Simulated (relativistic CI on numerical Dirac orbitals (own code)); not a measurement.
# Cn LVII (Cn⁵⁶⁺): levels and lines, part 2 of 2

The task is the spectrum of Cn⁵⁶⁺: levels, purity of their labels, lifetimes and lines; runs with one setting changed show what the result hangs on.

Calculated with an in-house relativistic CI code, version 2; Dirac-Coulomb-Breit CI, KLI orbitals optimised for each configuration. The steps go on from the part before.

## Step 3: Without configuration mixing

Settings of the run:

```ini
atom Cn  Z=112  charge=56  electrons=56
nucleus A=285  rms_radius_fm=6.0716
hamiltonian dirac-coulomb  breit=on  qed=on  c_scale=1
orbitals kli  potential=per-configuration
slater_scale 1
correlation none
mixing off
configurations
  [Kr] 4d10 4f10
  [Kr] 4d9 4f11
  [Kr] 4d8 4f12
  [Kr] 4d10 4f9 5s
  [Ar] 3d10 4s2 4p5 4d10 4f11
  [Kr] 4d10 4f8 5s2
  [Kr] 4d10 4f9 5p
  [Kr] 4d10 4f8 5s 5p
  [Kr] 4d9 4f10 5s
  [Ar] 3d10 4s2 4p4 4d10 4f12
  [Ar] 3d10 4s 4p6 4d10 4f11
  [Ar] 3d10 4s2 4p5 4d9 4f12
  [Ar] 3d10 4p6 4d10 4f12
  [Ar] 3d10 4s 4p6 4d9 4f12
  [Ar] 3d10 4p6 4d10 4f11 5s
  [Ar] 3d10 4p6 4d10 4f11 5p
  [Ar] 3d10 4p6 4d10 4f10 5s2
end
```

From the record:

```text
{
  "status": "converged",
  "levels [i, E_cm, J2, conf, term, w_term, w_jj]": [
    [0, 0, 16, "4s2 4p6 4d10 4f10", "5I", 0.4768, 0.98],
    [1, 71227.777, 10, "4s2 4p6 4d10 4f10", "3G", 0.4689, 0.9847],
    [2, 81961.442, 4, "4s2 4p6 4d10 4f10", "3D", 0.2859, 0.9948],
    [3, 122310.77, 12, "4s2 4p6 4d10 4f10", "3H", 0.4748, 0.9485],
    [4, 140008.47, 8, "4s2 4p6 4d10 4f10", "3F", 0.4909, 0.9602],
    [5, 147029.7, 8, "4s2 4p6 4d10 4f10", "3F", 0.3796, 0.9681],
    [6, 206748.04, 4, "4s2 4p6 4d10 4f10", "1D", 0.2812, 0.9365],
    [7, 302889.48, 14, "4s2 4p6 4d10 4f10", "5I", 0.7093, 0.984],
    [8, 314954.19, 0, "4s2 4p6 4d10 4f10", "3P", 0.551, 0.9043],
    [9, 336466.74, 16, "4s2 4p6 4d10 4f10", "5I", 0.4004, 0.9666],
    [10, 369716.96, 10, "4s2 4p6 4d10 4f10", "5F", 0.3739, 0.9771],
    [11, 372704.02, 8, "4s2 4p6 4d10 4f10", "3G", 0.3848, 0.9896],
    "... 388 more rows left out ..."
  ],
  "n_levels_all": 9932,
  "total_energy [Ha]": -45069.645666,
  "configurations [conf, odd, states, E_av_cm, breit_Ha, qed_Ha, corr_Ha]": [
    ["4s2 4p6 4d10 4f10", 0, 1001, 689430, 77.95, 56.71, "-"],
    ["4s2 4p6 4d9 4f11", 1, 3640, 5.0956e+06, 77.85, 56.71, "-"],
    ["4s2 4p6 4d8 4f12", 0, 4095, 9.53704e+06, 77.75, 56.7, "-"],
    ["4s2 4p6 4d10 4f9 5s", 1, 4004, 4.94084e+06, 78.03, 56.82, "-"],
    ["4s2 4p5 4d10 4f11", 0, 2184, 1.09193e+07, 77.66, 56.65, "-"],
    ["4s2 4p6 4d10 4f8 5s2", 0, 3003, 9.33869e+06, 78.11, 56.93, "-"],
    ["4s2 4p6 4d10 4f9 5p", 0, 12012, 7.5209e+06, 78.03, 56.75, "-"],
    ["4s2 4p6 4d10 4f8 5s 5p", 1, 36036, 1.18816e+07, 78.11, 56.85, "-"],
    ["4s2 4p6 4d9 4f10 5s", 0, 20020, 9.30934e+06, 77.93, 56.81, "-"],
    ["4s2 4p4 4d10 4f12", 0, 1365, 2.11612e+07, 77.38, 56.58, "-"],
    ["4s 4p6 4d10 4f11", 1, 728, 1.71943e+07, 77.66, 56.45, "-"],
    ["4s2 4p5 4d9 4f12", 1, 5460, 1.53273e+07, 77.56, 56.64, "-"],
    ["4p6 4d10 4f12", 0, 91, 3.37403e+07, 77.38, 56.19, "-"],
    ["4s 4p6 4d9 4f12", 0, 1820, 2.16035e+07, 77.56, 56.44, "-"],
    "... 3 more rows left out ..."
  ]
}
```

It took 20 s on 1 thread, shared host.

Shifts of the excitation energies against the main run, counted from its lowest level (cm⁻¹):

| level | main run | shift |
| --- | --- | --- |
| 4f10 [4f7/2^4] J=5 | 66668 | +4559.4 |
| 4f10 [4f7/2^4] J=2 | 75840 | +6121.6 |
| 4f10 [4f7/2^4] J=6 | 116790 | +5520.3 |
| 4f10 [4f7/2^4] J=4 | 132523 | +7485.9 |
| 4f10 [4f7/2^4] J=4 (ii) | 139747 | +7282.9 |
| 4f10 [4f7/2^4] J=2 (ii) | 196841 | +9907.5 |
| 4f10 [4f7/2^4] J=0 | 301364 | +13590.1 |
| 4f10 [4f5/2^5 4f7/2^5] J=7 | 303063 | -173.6 |
| 4f10 [4f5/2^5 4f7/2^5] J=8 | 337047 | -580.6 |
| 4f10 [4f5/2^5 4f7/2^5] J=5 | 366777 | +2940.4 |
| 4f10 [4f5/2^5 4f7/2^5] J=4 | 368646 | +4058.1 |
| 4f10 [4f5/2^5 4f7/2^5] J=6 | 375444 | +2327.8 |

## Step 4: Non-relativistic limit (c × 1000)

Changes to the settings of step 3:

```diff
@@ -2,3 +2,3 @@
 nucleus A=285  rms_radius_fm=6.0716
-hamiltonian dirac-coulomb  breit=on  qed=on  c_scale=1
+hamiltonian dirac-coulomb  breit=off  qed=off  c_scale=1000
 orbitals kli  potential=per-configuration
@@ -6,3 +6,3 @@
 correlation none
-mixing off
+mixing on
 configurations
```

From the record:

```text
{
  "status": "converged",
  "levels [i, E_cm, J2, conf, term, w_term, w_jj]": [
    [0, 0, 16, "4s2 4p6 4d10 4f10", "5I", 0.9995, 0.4604],
    [1, 0.19840019, 14, "4s2 4p6 4d10 4f10", "5I", 0.9995, 0.6119],
    [2, 0.37199916, 12, "4s2 4p6 4d10 4f10", "5I", 0.9995, 0.7223],
    [3, 0.52079691, 10, "4s2 4p6 4d10 4f10", "5I", 0.9995, 0.5126],
    [4, 0.64479823, 8, "4s2 4p6 4d10 4f10", "5I", 0.9995, 0.3845],
    [5, 60154.609, 10, "4s2 4p6 4d10 4f10", "5F", 0.999, 0.5148],
    [6, 60154.733, 8, "4s2 4p6 4d10 4f10", "5F", 0.999, 0.5027],
    [7, 60154.832, 6, "4s2 4p6 4d10 4f10", "5F", 0.999, 0.3695],
    [8, 60154.906, 4, "4s2 4p6 4d10 4f10", "5F", 0.999, 0.6709],
    [9, 60154.956, 2, "4s2 4p6 4d10 4f10", "5F", 0.999, 0.4893],
    [10, 60671.422, 4, "4s2 4p6 4d10 4f10", "5S", 0.9991, 0.4536],
    [11, 78965.785, 16, "4s2 4p6 4d10 4f10", "3K", 0.9993, 0.4511],
    "... 388 more rows left out ..."
  ],
  "n_levels_all": 9932,
  "total_energy [Ha]": -38864.066861,
  "configurations [conf, odd, states, E_av_cm, breit_Ha, qed_Ha, corr_Ha]": [
    ["4s2 4p6 4d10 4f10", 0, 1001, 190547, 0, 0, "-"],
    ["4s2 4p6 4d9 4f11", 1, 3640, 3.91821e+06, 0, 0, "-"],
    ["4s2 4p6 4d8 4f12", 0, 4095, 7.6814e+06, 0, 0, "-"],
    ["4s2 4p6 4d10 4f9 5s", 1, 4004, 8.10324e+06, 0, 0, "-"],
    ["4s2 4p5 4d10 4f11", 0, 2184, 6.69824e+06, 0, 0, "-"],
    ["4s2 4p6 4d10 4f8 5s2", 0, 3003, 1.62178e+07, 0, 0, "-"],
    ["4s2 4p6 4d10 4f9 5p", 0, 12012, 8.8115e+06, 0, 0, "-"],
    ["4s2 4p6 4d10 4f8 5s 5p", 1, 36036, 1.68783e+07, 0, 0, "-"],
    ["4s2 4p6 4d9 4f10 5s", 0, 20020, 1.17848e+07, 0, 0, "-"],
    ["4s2 4p4 4d10 4f12", 0, 1365, 1.32242e+07, 0, 0, "-"],
    ["4s 4p6 4d10 4f11", 1, 728, 8.20299e+06, 0, 0, "-"],
    ["4s2 4p5 4d9 4f12", 1, 5460, 1.04333e+07, 0, 0, "-"],
    ["4p6 4d10 4f12", 0, 91, 1.62619e+07, 0, 0, "-"],
    ["4s 4p6 4d9 4f12", 0, 1820, 1.19449e+07, 0, 0, "-"],
    "... 3 more rows left out ..."
  ]
}
```

It took 16 s on 1 thread, shared host.

How the levels moved (cm⁻¹, from the main run's lowest level): (levels that can't be paired are left out)

| level | main run | shift |
| --- | --- | --- |
| 4f10 [4f7/2^4] J=0 | 301364 | -184803.0 |
| 4f10 [4f5/2^5 4f7/2^5] J=7 | 303063 | -303062.9 |
| 4f10 [4f5/2^5 4f7/2^5] J=5 | 366777 | -306622.0 |

## Step 5: The runs side by side

What follows sums up all 2 parts.

| run | time | mean size of shift, levels followed (cm⁻¹) | lowest level | ionisation energy (eV) |
| --- | --- | --- | --- | --- |
| main run | 21 s | 0 | 4f10 [4f7/2^4] J=8 | 3412.1 |
| without configuration mixing | 20 s | 5379 | 4f10 [4f7/2^4] J=8 | - |
| non-relativistic limit (c × 1000) | 16 s | 264829 | 4f10 5I8 | - |

## Step 6: What came out

| quantity | value |
| --- | --- |
| lowest level | 4f10 [4f7/2^4] J=8 |
| first excitation | 4f10 [4f7/2^4] J=5, 66668 cm⁻¹ |
| lowest level of the other parity | 4d9 4f11 5L°10, 493.45 eV |
| levels in the model | 9932 |
| fastest E1 line (by rate) to the lowest level among the lowest 400 of 9932 levels | 2.299 nm, from 4d9 4f11 [4d5/2^5 4f7/2^5] J=7° (iii) |
| ionisation energy | 3412.1 eV |

**Reading.** The lowest level is 4f10 [4f7/2^4] J=8, 48 % pure in LS and 98 % in jj coupling; over the low levels the means are 46 and 97 %, so jj coupling describes them better. The largest mover is «non-relativistic limit (c × 1000)» (264829 cm⁻¹ on average). The first configuration was taken from a lighter ion with as many electrons. Lifetimes count radiative decay inside the model alone.
